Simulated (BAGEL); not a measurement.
# ROHF/6-31G(d) (density fitting with qzvpp-jkfit, spherical functions) run of C2H3ClNSi (SMILES N#C[SiH]CCl)

Aim: the energy change on altering one bond length of C2H3ClNSi at ROHF/6-31G* (density fitting with qzvpp-jkfit, spherical functions), from 2 runs. 

The calculation is run with BAGEL 1.2.2.

30 further runs of the same task are left out: 30 set aside as unsound or not needed.

### Step 1. The molecule

C2H3ClNSi: 8 atoms, total charge 0, spin state doublet. SMILES: `N#C[SiH]CCl`. The shape is that of a GFN2-xTB optimisation. This is one conformer, not always the lowest.

Bond lengths: N1–C2 1.154 Å, C2–Si3 1.832 Å, Si3–C4 1.904 Å, C4–Cl5 1.795 Å, Si3–H6 1.449 Å, C4–H7 1.088 Å, C4–H8 1.090 Å. Angles: N1–C2–Si3 173.8°, C2–Si3–C4 111.8°, Si3–C4–Cl5 107.9°, C2–Si3–H6 116.3°, C4–Si3–H6 115.9°, Si3–C4–H7 113.8°, Si3–C4–H8 112.5°, Cl5–C4–H7 107.2°, Cl5–C4–H8 106.7°, H7–C4–H8 108.5°.

### Step 2. A single-point energy at ROHF/6-31G(d) (density fitting with qzvpp-jkfit, spherical functions)

job.json reads:

```json
{ "bagel": [

{
  "title": "molecule",
  "basis": "6-31gs.json",
  "df_basis": "qzvpp-jkfit",
  "angstrom": true,
  "geometry": [
    { "atom": "N", "xyz": [       1.922990,      -1.692910,       1.779690 ] },
    { "atom": "C", "xyz": [       1.292430,      -0.849120,       1.309470 ] },
    { "atom": "Si", "xyz": [       0.463450,       0.572620,       0.504110 ] },
    { "atom": "C", "xyz": [      -0.639330,       0.020170,      -0.946490 ] },
    { "atom": "Cl", "xyz": [      -1.366650,       1.489440,      -1.676580 ] },
    { "atom": "H", "xyz": [      -0.106860,       1.568220,       1.389650 ] },
    { "atom": "H", "xyz": [      -0.098880,      -0.497430,      -1.735830 ] },
    { "atom": "H", "xyz": [      -1.467140,      -0.610980,      -0.624020 ] }
  ]
},

{
  "title": "rohf",
  "nopen": 1
},

{
  "title": "print",
  "file": "orbitals.molden",
  "orbitals": true
}

]}
```

The basis set 6-31G* is read from a file made from the Basis Set Exchange's data (not shown).

On the command line:

```bash
$ BAGEL_NUM_THREADS=1 BAGEL job.json > job.out
```

What it wrote:

```text
* using 1 threads per process

  ===============================================================
  ===============================================================

  *** Geometry ***

  { "atom" : "N", "xyz" : [      3.633924,     -3.199136,      3.363127 ] },
  { "atom" : "C", "xyz" : [      2.442339,     -1.604604,      2.474540 ] },
  { "atom" : "Si", "xyz" : [      0.875794,      1.082095,      0.952630 ] },
  { "atom" : "C", "xyz" : [     -1.208159,      0.038116,     -1.788607 ] },
  { "atom" : "Cl", "xyz" : [     -2.582594,      2.814634,     -3.168277 ] },
  { "atom" : "H", "xyz" : [     -0.201936,      2.963506,      2.626058 ] },
  { "atom" : "H", "xyz" : [     -0.186856,     -0.940006,     -3.280243 ] },
  { "atom" : "H", "xyz" : [     -2.772493,     -1.154585,     -1.179227 ] },

  Number of auxiliary basis functions:      537

  Since a DF basis is specified, we compute 2- and 3-index integrals:
    o Being stored without compression. Storage requirement is 0.030 GB

  Number of basis functions:       84
  Number of electrons      :       53

    * METHOD: MOLECULE                             0.29

  *** Open-shell HF ***

  === Nuclear Repulsion ===
   225.2110681707

      * DIIS with orbital gradients will be used.

  === ROHF iteration (6-31gs.json) ===
      0       -879.99985033          0.03957284           0.20
      1       -880.09920591          0.03953183           0.20
      2       -880.12970409          0.03644867           0.20
      3       -880.28220743          0.00248156           0.20
      4       -880.28412818          0.00101323           0.20
      5       -880.28470756          0.00035691           0.20
      6       -880.28485669          0.00014970           0.20
      7       -880.28490416          0.00006350           0.20
      8       -880.28491529          0.00001463           0.20
      9       -880.28492325          0.00000626           0.20
     10       -880.28492368          0.00000388           0.20
     11       -880.28492413          0.00000140           0.20
     12       -880.28492411          0.00000069           0.20
     13       -880.28492413          0.00000034           0.20
     14       -880.28492414          0.00000015           0.20
     15       -880.28492414          0.00000007           0.20
     16       -880.28492415          0.00000003           0.20
     17       -880.28492415          0.00000001           0.20
     18       -880.28492415          0.00000001           0.20
    * SCF iteration converged.

    * S^2 (ROHF) is 0.7500

    * Permanent dipole moment:
           (    0.543887,    -0.281088,     0.272123) a.u.

    * METHOD: ROHF                                 4.02

    * METHOD: PRINT                                0.01

  ===============================================================
```

It took 4.5 s on 1 thread of Arm Neoverse V2, shared host; peak memory 0.13 GiB.

### Step 3. The distorted shape

calc.json reads:

```json
{ "bagel": [

{
  "title": "molecule",
  "basis": "6-31gs.json",
  "df_basis": "qzvpp-jkfit",
  "angstrom": true,
  "geometry": [
    { "atom": "N", "xyz": [    1.652777,   -1.434121,    2.174343 ] },
    { "atom": "C", "xyz": [    1.022217,   -0.590331,    1.704123 ] },
    { "atom": "Si", "xyz": [    0.193237,    0.831409,    0.898763 ] },
    { "atom": "C", "xyz": [   -0.909543,    0.278959,   -0.551837 ] },
    { "atom": "Cl", "xyz": [   -1.636863,    1.748229,   -1.281927 ] },
    { "atom": "H", "xyz": [   -0.377073,    1.827009,    1.784303 ] },
    { "atom": "H", "xyz": [   -0.098880,   -0.497430,   -1.735830 ] },
    { "atom": "H", "xyz": [   -1.737353,   -0.352191,   -0.229367 ] }
  ]
},
{
  "title": "rohf",
  "nopen": 1
},
{
  "title": "print",
  "file": "orbitals.molden",
  "orbitals": true
}

]}
```

The basis set 6-31G* is read from a file made from the Basis Set Exchange's data (not shown).

On the command line:

```bash
$ BAGEL_NUM_THREADS=1 BAGEL calc.json > calc.out
```

What it wrote:

```text
* using 1 threads per process

  ===============================================================
  ===============================================================

  *** Geometry ***

  { "atom" : "N", "xyz" : [      3.123296,     -2.710096,      4.108913 ] },
  { "atom" : "C", "xyz" : [      1.931710,     -1.115564,      3.220326 ] },
  { "atom" : "Si", "xyz" : [      0.365165,      1.571135,      1.698416 ] },
  { "atom" : "C", "xyz" : [     -1.718787,      0.527156,     -1.042821 ] },
  { "atom" : "Cl", "xyz" : [     -3.093223,      3.303674,     -2.422491 ] },
  { "atom" : "H", "xyz" : [     -0.712565,      3.452547,      3.371844 ] },
  { "atom" : "H", "xyz" : [     -0.186856,     -0.940006,     -3.280243 ] },
  { "atom" : "H", "xyz" : [     -3.283121,     -0.665545,     -0.433441 ] },

  Number of auxiliary basis functions:      537

  Since a DF basis is specified, we compute 2- and 3-index integrals:
    o Being stored without compression. Storage requirement is 0.030 GB

  Number of basis functions:       84
  Number of electrons      :       53

    * METHOD: MOLECULE                             0.29

  *** Open-shell HF ***

  === Nuclear Repulsion ===
   223.0945747228

      * DIIS with orbital gradients will be used.

  === ROHF iteration (6-31gs.json) ===
      0       -879.90574610          0.03960372           0.20
      1       -880.00566564          0.03997596           0.20
      2       -880.03763379          0.03685286           0.20
      3       -880.19456451          0.00260137           0.20
      4       -880.19673340          0.00110406           0.20
      5       -880.19740866          0.00041204           0.20
      6       -880.19758616          0.00020026           0.20
      7       -880.19764165          0.00008430           0.20
      8       -880.19765540          0.00001908           0.20
      9       -880.19766829          0.00001136           0.20
     10       -880.19766859          0.00000576           0.19
     11       -880.19766916          0.00000204           0.20
     12       -880.19766926          0.00000112           0.20
     13       -880.19766927          0.00000054           0.20
     14       -880.19766927          0.00000026           0.20
     15       -880.19766927          0.00000011           0.20
     16       -880.19766927          0.00000004           0.20
     17       -880.19766927          0.00000002           0.20
     18       -880.19766927          0.00000001           0.20
     19       -880.19766928          0.00000000           0.19
    * SCF iteration converged.

    * S^2 (ROHF) is 0.7500

    * Permanent dipole moment:
           (    0.625082,    -0.404851,     0.209494) a.u.

    * METHOD: ROHF                                 4.18

    * METHOD: PRINT                                0.01

  ===============================================================
```

It took 4.8 s on 1 thread of Arm Neoverse V2, shared host; peak memory 0.13 GiB.

### Step 4. What came out

Level: ROHF/6-31G* (density fitting with qzvpp-jkfit, spherical functions).

| quantity | value |
| --- | --- |
| first shape: total energy | -880.28492 Eh |
| first shape: dipole moment | 1.70 D |
| first shape: ⟨S²⟩ | 0.750 |
| distorted shape: total energy | -880.19767 Eh |
| distorted shape: dipole moment | 1.97 D |
| distorted shape: ⟨S²⟩ | 0.750 |
| energy change with the C4–H7 bond stretched from 1.088 to 1.632 Å | 2.374 eV |

**Reading.** With the C4–H7 bond stretched from 1.088 to 1.632 Å the energy rises by 2.37 eV (55 kcal/mol). The first shape isn't relaxed at this level, so the change isn't measured from a minimum.
